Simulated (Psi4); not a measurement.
# AlCl2F (SMILES [F][Al]([Cl])[Cl]) at r2SCAN/def2-SVPD, part 2 of 2

Psi4 1.11. Earlier steps stand in the parts before.

### 3 The triplet, same level

Input file calc.dat:

```
memory 2200 mb

molecule {
  0 3
  F      0.16519986     0.73362948     3.17918075
  Al     0.00907069     0.04068580     0.17687837
  Cl     2.31121064    -2.76597323    -1.25373880
  Cl    -2.48550008     1.99163905    -2.10233921
  units bohr
  symmetry c1
  no_reorient
  no_com
}

set basis def2-SVPD
set reference uks
set puream true
set e_convergence 1e-09
set d_convergence 1e-08
set scf_type pk
set dft_radial_points 99
set dft_spherical_points 590
set maxiter 100

e, wfn = gradient("r2scan", return_wfn=True)
print_variables()
```

Started as:

```
$ psi4 -n 1 calc.dat calc.out
```

calc.out:

```text
Psi4 1.11 release

gradient() will perform analytic gradient computation.

   => Loading Basis Set <=

    Name: DEF2-SVPD
    Role: ORBITAL
    Keyword: BASIS

         ---------------------------------------------------------
                                   SCF
                              UKS Reference
                        1 Threads,   2098 MiB Core
         ---------------------------------------------------------

  ==> Geometry <==

    Molecular point group: c1
    Full point group: C1

    Geometry (in Bohr), charge = 0, multiplicity = 3:

       Center              X                  Y                   Z               Mass
    ------------   -----------------  -----------------  -----------------  -----------------
         F            0.165199860000     0.733629480000     3.179180750000    18.998403162730
         AL           0.009070690000     0.040685800000     0.176878370000    26.981538530000
         CL           2.311210640000    -2.765973230000    -1.253738800000    34.968852682000
         CL          -2.485500080000     1.991639050000    -2.102339210000    34.968852682000

  Running in c1 symmetry.

  Rotational constants: A =      0.14626  B =      0.07426  C =      0.04925 [cm^-1]
  Rotational constants: A =   4384.68124  B =   2226.32200  C =   1476.58562 [MHz]
  Nuclear repulsion =  244.295361815582481

  Charge       = 0
  Multiplicity = 3
  Electrons    = 56
  Nalpha       = 29
  Nbeta        = 27

  ==> Algorithm <==

  SCF Algorithm Type is PK.
  DIIS enabled.
  MOM disabled.
  Fractional occupation disabled.
  Guess Type is SAD.
  Energy threshold   = 1.00e-09
  Density threshold  = 1.00e-08
  Integral threshold = 1.00e-12

  ==> Primary Basis <==

  Basis Set: DEF2-SVPD
    Blend: DEF2-SVPD
    Number of shells: 41
    Number of basis functions: 101
    Number of Cartesian functions: 109
    Spherical Harmonics?: true
    Max angular momentum: 2

  ==> DFT Potential <==

   => LibXC <=

    Version 7.1.2

   => Composite Functional: R2SCAN <=

    r2SCAN Meta-GGA XC Functional  (0.1021/acs.jpclett.0c02405)

    Deriv               =              1
    GGA                 =           TRUE
    Meta                =           TRUE

    Exchange Hybrid     =          FALSE
    MP2 Hybrid          =          FALSE

   => Exchange Functionals <=

    1.0000   XC_MGGA_X_R2SCAN

   => Correlation Functionals <=

    1.0000   XC_MGGA_C_R2SCAN

   => LibXC Density Thresholds  <==

    XC_MGGA_C_R2SCAN:  1.00E-15
    XC_MGGA_X_R2SCAN:  1.00E-11

   => Molecular Quadrature <=

    Radial Scheme          =       TREUTLER
    Pruning Scheme         =           NONE
    Nuclear Scheme         =       TREUTLER

    Blocking Scheme        =         OCTREE
    BS radius alpha        =              1
    Pruning alpha          =              1
    Radial Points          =             99
    Spherical Points       =            590
    Total Points           =         225062
    Total Blocks           =           1781
    Max Points             =            256
    Max Functions          =             98
    Weights Tolerance      =       1.00E-15

  ==> Integral Setup <==

  Using in-core PK algorithm.
   Calculation information:
      Number of atoms:                   4
      Number of AO shells:              41
      Number of primitives:             77
      Number of atomic orbitals:       109
      Number of basis functions:       101

      Integral cutoff                 1.00e-12
      Number of threads:                 1

  Performing in-core PK
  Using 26537952 doubles for integral storage.
  We computed 327596 shell quartets total.
  Whereas there are 371091 unique shell quartets.

  ==> DiskJK: Disk-Based J/K Matrices <==

    J tasked:                  Yes
    K tasked:                   No
    wK tasked:                  No
    Memory [MiB]:              793
    Schwarz Cutoff:          1E-12

  Cached 50.0% of DFT collocation blocks in 0.648 [GiB].

  Minimum eigenvalue in the overlap matrix is 1.2496376503E-03.
  Reciprocal condition number of the overlap matrix is 1.9918160289E-04.
    Using symmetric orthogonalization.

  ==> Pre-Iterations <==

  SCF Guess: Superposition of Atomic Densities via on-the-fly atomic UHF (no occupation information).

   -------------------------
    Irrep   Nso     Nmo
   -------------------------
     A        101     101
   -------------------------
    Total     101     101
   -------------------------

  ==> Iterations <==

                        Total Energy        Delta E     RMS |[F,P]|

   @UKS iter SAD: -1262.02378832967906   -1.26202e+03   0.00000e+00
   @UKS iter   1: -1261.96601999872132    5.77683e-02   5.74099e-03 DIIS/ADIIS
   @UKS iter   2: -1260.51486829524424    1.45115e+00   1.83280e-02 DIIS/ADIIS
   @UKS iter   3: -1262.08204405288006   -1.56718e+00   1.91660e-03 DIIS/ADIIS
   @UKS iter   4: -1262.05737741046937    2.46666e-02   2.86432e-03 DIIS/ADIIS
   @UKS iter   5: -1262.10527920802906   -4.79018e-02   4.86704e-04 DIIS/ADIIS
   @UKS iter   6: -1262.10646529637324   -1.18609e-03   1.66112e-04 DIIS/ADIIS
   @UKS iter   7: -1262.10419354954456    2.27175e-03   5.00957e-04 DIIS/ADIIS
   @UKS iter   8: -1262.10665896207661   -2.46541e-03   7.53026e-05 DIIS
   @UKS iter   9: -1262.10668847137276   -2.95093e-05   3.88620e-05 DIIS
   @UKS iter  10: -1262.10669721755630   -8.74618e-06   2.31995e-06 DIIS
   @UKS iter  11: -1262.10669712136223    9.61941e-08   3.74445e-06 DIIS
   @UKS iter  12: -1262.10669728160019   -1.60238e-07   2.26824e-07 DIIS
   @UKS iter  13: -1262.10669728208086   -4.80668e-10   1.83197e-07 DIIS
   @UKS iter  14: -1262.10669728225776   -1.76897e-10   7.11288e-08 DIIS
   @UKS iter  15: -1262.10669728228322   -2.54659e-11   7.52938e-09 DIIS
  Energy and wave function converged.

  ==> Post-Iterations <==

   Electrons on quadrature grid:
      Nalpha   =   29.0000012578 ; deviation = 1.258e-06
      Nbeta    =   27.0000012693 ; deviation = 1.269e-06
      Ntotal   =   56.0000025271 ; deviation = 2.527e-06

   @Spin Contamination Metric:   5.647851111E-03
   @S^2 Expected:                2.000000000E+00
   @S^2 Observed:                2.005647851E+00
   @S   Expected:                1.000000000E+00
   @S   Observed:                1.000000000E+00

    Orbital Energies [Eh]
    ---------------------

    Alpha Occupied:

       1A   -101.248977     2A   -101.248966     3A    -55.816581
       4A    -24.492292     5A     -9.447735     6A     -9.447733
       7A     -7.198952     8A     -7.198936     9A     -7.192036
      10A     -7.192034    11A     -7.188520    12A     -7.188518
      13A     -4.127610    14A     -2.669304    15A     -2.667603
      16A     -2.667576    17A     -1.111687    18A     -0.861994
      19A     -0.853424    20A     -0.475203    21A     -0.429703
      22A     -0.429502    23A     -0.402303    24A     -0.399969
      25A     -0.396548    26A     -0.383281    27A     -0.376135
      28A     -0.370016    29A     -0.108056

    Alpha Virtual:

      30A     -0.086836    31A      0.016599    32A      0.021600
      33A      0.034059    34A      0.057132    35A      0.065750
      36A      0.065972    37A      0.073946    38A      0.079560
      39A      0.087500    40A      0.097357    41A      0.106615
      42A      0.106890    43A      0.137699    44A      0.147120
      45A      0.158939    46A      0.191561    47A      0.210491
      48A      0.212714    49A      0.214274    50A      0.216976
      51A      0.245697    52A      0.258267    53A      0.270534
      54A      0.275676    55A      0.281518    56A      0.316621
      57A      0.318121    58A      0.322705    59A      0.351540
      60A      0.359978    61A      0.385563    62A      0.440533
      63A      0.523006    64A      0.524492    65A      0.537202
      66A      0.544251    67A      0.585153    68A      0.632597
      69A      0.709730    70A      0.716901    71A      0.743214
      72A      0.765069    73A      0.831428    74A      0.835177
      75A      0.852645    76A      0.896257    77A      0.902328
      78A      0.909490    79A      0.912560    80A      0.927700
      81A      0.950182    82A      0.957895    83A      0.962317
      84A      0.996239    85A      1.023582    86A      1.035448
      87A      1.046268    88A      1.086724    89A      1.186828
      90A      1.200828    91A      1.385461    92A      1.465390
      93A      1.470611    94A      1.572686    95A      1.855269
      96A      2.207870    97A      3.324729    98A      3.327063
      99A      3.340227   100A      3.366760   101A      3.504769

    Beta Occupied:

       1A   -101.244157     2A   -101.244146     3A    -55.815213
       4A    -24.487213     5A     -9.445173     6A     -9.445171
       7A     -7.189743     8A     -7.189724     9A     -7.188167
      10A     -7.188166    11A     -7.186127    12A     -7.186126
      13A     -4.125225    14A     -2.666476    15A     -2.664681
      16A     -2.664485    17A     -1.101714    18A     -0.833908
      19A     -0.824873    20A     -0.459306    21A     -0.415382
      22A     -0.414930    23A     -0.388455    24A     -0.376899
      25A     -0.366881    26A     -0.361065    27A     -0.359886

    Beta Virtual:

      28A     -0.340752    29A     -0.049393    30A     -0.021510
      31A      0.036412    32A      0.038885    33A      0.053794
      34A      0.074531    35A      0.076783    36A      0.084923
      37A      0.094394    38A      0.095257    39A      0.099740
      40A      0.118960    41A      0.121521    42A      0.125834
      43A      0.143899    44A      0.161558    45A      0.175024
      46A      0.185637    47A      0.224090    48A      0.226850
      49A      0.227440    50A      0.235767    51A      0.253396
      52A      0.261141    53A      0.276037    54A      0.283360
      55A      0.289813    56A      0.311668    57A      0.332330
      58A      0.344101    59A      0.365478    60A      0.382783
      61A      0.404156    62A      0.450795    63A      0.547134
      64A      0.552224    65A      0.554473    66A      0.564722
      67A      0.600882    68A      0.644996    69A      0.722241
      70A      0.728921    71A      0.764511    72A      0.790401
      73A      0.843149    74A      0.852291    75A      0.875618
      76A      0.926633    77A      0.927777    78A      0.935919
      79A      0.942586    80A      0.955190    81A      0.965242
      82A      0.981555    83A      0.991238    84A      1.024701
      85A      1.037211    86A      1.049286    87A      1.082596
      88A      1.120119    89A      1.219132    90A      1.219802
      91A      1.412009    92A      1.477791    93A      1.488139
      94A      1.593043    95A      1.863213    96A      2.226858
      97A      3.333550    98A      3.340029    99A      3.353888
     100A      3.383319   101A      3.517659

    Final Occupation by Irrep:
              A
    DOCC [    27 ]
    SOCC [     2 ]
    NA   [    29 ]
    NB   [    27 ]

  @UKS Final Energy: -1262.10669728228322

   => Energetics <=

    Nuclear Repulsion Energy =            244.2953618155824813
    One-Electron Energy =               -2232.0806999004635145
    Two-Electron Energy =                 811.1696612787985714
    DFT Exchange-Correlation Energy =     -85.4910204762008163
    Empirical Dispersion Energy =           0.0000000000000000
    VV10 Nonlocal Energy =                  0.0000000000000000
    Total Energy =                      -1262.1066972822832213

  UHF NO Occupations:
  HONO-2 :   27  A 1.9988879
  HONO-1 :   28  A 1.0000000
  HONO-0 :   29  A 1.0000000
  LUNO+0 :   30  A 0.0011121
  LUNO+1 :   31  A 0.0006623
  LUNO+2 :   32  A 0.0002996
  LUNO+3 :   33  A 0.0002928

Computation Completed

Properties will be evaluated at   0.000000,   0.000000,   0.000000 [a0]

Properties computed using the SCF density matrix

 Multipole Moments:

 ------------------------------------------------------------------------------------
     Multipole            Electronic (a.u.)      Nuclear  (a.u.)        Total (a.u.)
 ------------------------------------------------------------------------------------

 L = 1.  Multiply by 2.5417464519 to convert [e a0] to [Debye]
 Dipole X            :          1.3172119           -1.3582028           -0.0409909
 Dipole Y            :          5.8477372           -6.0321003           -0.1843631
 Dipole Z            :         25.3393242          -26.1412806           -0.8019564
 Magnitude           :                                                    0.8238957

 ------------------------------------------------------------------------------------

	total time  =         25 seconds =       0.42 minutes

         ------------------------------------------------------------
                                   SCF GRAD
         ------------------------------------------------------------

  ==> Geometry <==

    Molecular point group: c1
    Full point group: C1

    Geometry (in Bohr), charge = 0, multiplicity = 3:

       Center              X                  Y                   Z               Mass
    ------------   -----------------  -----------------  -----------------  -----------------
         F            0.165199860000     0.733629480000     3.179180750000    18.998403162730
         AL           0.009070690000     0.040685800000     0.176878370000    26.981538530000
         CL           2.311210640000    -2.765973230000    -1.253738800000    34.968852682000
         CL          -2.485500080000     1.991639050000    -2.102339210000    34.968852682000

  Nuclear repulsion =  244.295361815582481

  ==> Basis Set <==

  Basis Set: DEF2-SVPD
    Blend: DEF2-SVPD
    Number of shells: 41
    Number of basis functions: 101
    Number of Cartesian functions: 109
    Spherical Harmonics?: true
    Max angular momentum: 2

  ==> DirectJKGrad: Integral-Direct SCF Gradients <==

    Gradient:                    1
    J tasked:                  Yes
    K tasked:                   No
    wK tasked:                  No
    Integrals threads:           1
    Schwarz Cutoff:          1E-12

  ==> DFT Potential <==

   => LibXC <=

    Version 7.1.2

   => Composite Functional: R2SCAN <=

    r2SCAN Meta-GGA XC Functional  (0.1021/acs.jpclett.0c02405)

    Deriv               =              1
    GGA                 =           TRUE
    Meta                =           TRUE

    Exchange Hybrid     =          FALSE
    MP2 Hybrid          =          FALSE

   => Exchange Functionals <=

    1.0000   XC_MGGA_X_R2SCAN

   => Correlation Functionals <=

    1.0000   XC_MGGA_C_R2SCAN

   => LibXC Density Thresholds  <==

    XC_MGGA_C_R2SCAN:  1.00E-15
    XC_MGGA_X_R2SCAN:  1.00E-11

   => Molecular Quadrature <=

    Radial Scheme          =       TREUTLER
    Pruning Scheme         =           NONE
    Nuclear Scheme         =       TREUTLER

    Blocking Scheme        =         OCTREE
    BS radius alpha        =              1
    Pruning alpha          =              1
    Radial Points          =             99
    Spherical Points       =            590
    Total Points           =         225062
    Total Blocks           =           1781
    Max Points             =            256
    Max Functions          =             98
    Weights Tolerance      =       1.00E-15

  -Total Gradient:
     Atom            X                  Y                   Z
    ------   -----------------  -----------------  -----------------
       1       -0.002126754942    -0.009377478197    -0.040550790699
       2       -0.001233956377    -0.005669663523    -0.024804132189
       3       -0.037624591346     0.046547993044     0.025866840890
       4        0.040999402532    -0.031435348876     0.039775674263

	total time  =          5 seconds =       0.08 minutes

  Variable Map:
  ----------------------------------------------------------------------------
  "CURRENT ENERGY"              =>   -1262.106697282283
  "CURRENT REFERENCE ENERGY"    =>   -1262.106697282283
  "DD SOLVATION ENERGY"         =>       0.000000000000
  "DFT FUNCTIONAL TOTAL ENERGY" =>   -1262.106697282283
  "DFT TOTAL ENERGY"            =>   -1262.106697282283
  "DFT VV10 ENERGY"             =>       0.000000000000
  "DFT XC ENERGY"               =>     -85.491020476201
  "GRID ELECTRONS ALPHA"        =>      29.000001257822
  "GRID ELECTRONS BETA"         =>      27.000001269302
  "GRID ELECTRONS TOTAL"        =>      56.000002527124
  "NUCLEAR REPULSION ENERGY"    =>     244.295361815582
  "ONE-ELECTRON ENERGY"         =>   -2232.080699900464
  "PCM POLARIZATION ENERGY"     =>       0.000000000000
  "PE ENERGY"                   =>       0.000000000000
  "SCF ITERATION ENERGY"        =>   -1262.106697282283
  "SCF ITERATIONS"              =>      15.000000000000
  "SCF TOTAL ENERGY"            =>   -1262.106697282283
  "TWO-ELECTRON ENERGY"         =>     811.169661278799
  "XC GRID RADIAL POINTS"       =>      99.000000000000
  "XC GRID SPHERICAL POINTS"    =>     590.000000000000
  "XC GRID TOTAL POINTS"        =>  225062.000000000000

  Array Variable Map:
  ----------------------------------------------------------------------------
  "CURRENT DIPOLE"              =>      -0.040990896645 ... -0.801956395525 1 by 3
  "CURRENT GRADIENT"            =>      -0.002126754942 ... 0.039775674263 4 by 3
  "DFT TOTAL GRADIENT"          =>      -0.002126754942 ... 0.039775674263 4 by 3
  "SCF DIPOLE"                  =>      -0.040990896645 ... -0.801956395525 1 by 3
  "SCF TOTAL ENERGIES"          =>   -1262.023788329679 ... -1262.106697282283 1 by 16
  "SCF TOTAL GRADIENT"          =>      -0.002126754942 ... 0.039775674263 4 by 3

    Psi4 run time: 0:00:30.01
```

It took 31 s on 1 thread of Intel Xeon 6975P-C (Granite Rapids), shared host; peak memory 1.1 GiB.

### 4 Results

What follows sums up all 2 parts.

Level: r2SCAN/def2-SVPD.

| quantity | value |
| --- | --- |
| singlet: total energy | -1262.34550 Eh |
| singlet: dipole moment | 0.44 D |
| singlet: HOMO energy | -8.69 eV |
| singlet: LUMO energy | -1.87 eV |
| singlet: HOMO–LUMO gap | 6.83 eV |
| singlet: largest force on an atom | 0.920 eV/Å |
| triplet: total energy | -1262.10670 Eh |
| triplet: dipole moment | 2.09 D |
| triplet: HOMO energy (highest over α and β) | -2.94 eV |
| triplet: ⟨S²⟩ | 2.006 |
| triplet: largest force on an atom | 3.353 eV/Å |
| vertical energy of the triplet above the singlet | 6.498 eV |

In words: At this shape the triplet lies 6.50 eV (150 kcal/mol) above the singlet. The largest force (singlet) is 0.92 eV/Å: the shape isn't a stationary point for this species at this level. Mulliken charges (singlet) run from -0.63 on F1 to +1.86 on Al2; in a basis this large or diffuse they mean little.
